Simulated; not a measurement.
# GeNH2 (quartet): inputs that go wrong at distance Ge1–N2 = 2.073 Å

1 input is run for GeNH2 (quartet) as typed; the log has to tell whether the result can be used and what must change.

Program: an electronic-structure code, Gaussian basis. Level of theory: the settings change from run to run. These are calculated values, not measurements.

## 1. The geometry

The geometry derives from a PBE0/def2-TZVP stationary point (not a proven minimum). One bond is set to the value named and the two fragments are kept rigid. No spin-orbit coupling is included. 

4 atoms, charge 0, spin multiplicity 4.

Atoms are counted from 1 here; the program's logs count them from 0.

Bond lengths: Ge1–N2 2.073 Å, Ge1–H3 1.558 Å, N2–H4 1.027 Å. Angles: N2–Ge1–H3 110.8°, Ge1–N2–H4 110.3°.

Coordinates:

```xyz
4

Ge    0.0034    0.0473    0.3458
N    -0.0789   -0.1848   -1.7125
H     0.2854   -1.3154    1.0459
H     0.5621    0.4740   -2.1709
```

## 2. Try 1

Contents of in.yaml:

```yaml
crystal:
  periodic: [false, false, false]
  atoms:
    - {symbol: Ge, position_ang: [0.003450, 0.047301, 0.345821]}
    - {symbol: N, position_ang: [-0.078882, -0.184758, -1.712503]}
    - {symbol: H, position_ang: [0.285387, -1.315402, 1.045867]}
    - {symbol: H, position_ang: [0.562144, 0.474021, -2.170885]}
basis:
  gaussian: {orbitals: STO-3G}
magnetization: {spin_polarized: false, initial_magnetization: 3}
correlation: {method: sc_nevpt2, electrons: outside_noble_gas}
```

Started as:

```sh
> dft run in.yaml --threads 1 --pin off --events-out ev --progress --plain --max-ram 2393MiB
```

Standard output:

```text
Error: this correlation method needs an active space: name one as the reference
```

Wall time 0.03 s (1 thread of Arm Neoverse V1, shared host).

Diagnosis: The run was refused. This method needs an active space and has none. Fix: add an active_space block.

## 3. How the runs ended

| try | level | ended | cause | time |
| --- | --- | --- | --- | --- |
| 1 | 'sc_nevpt2'/STO-3G | refused | this method needs an active space and has none | 0.03 s |

1 refused.
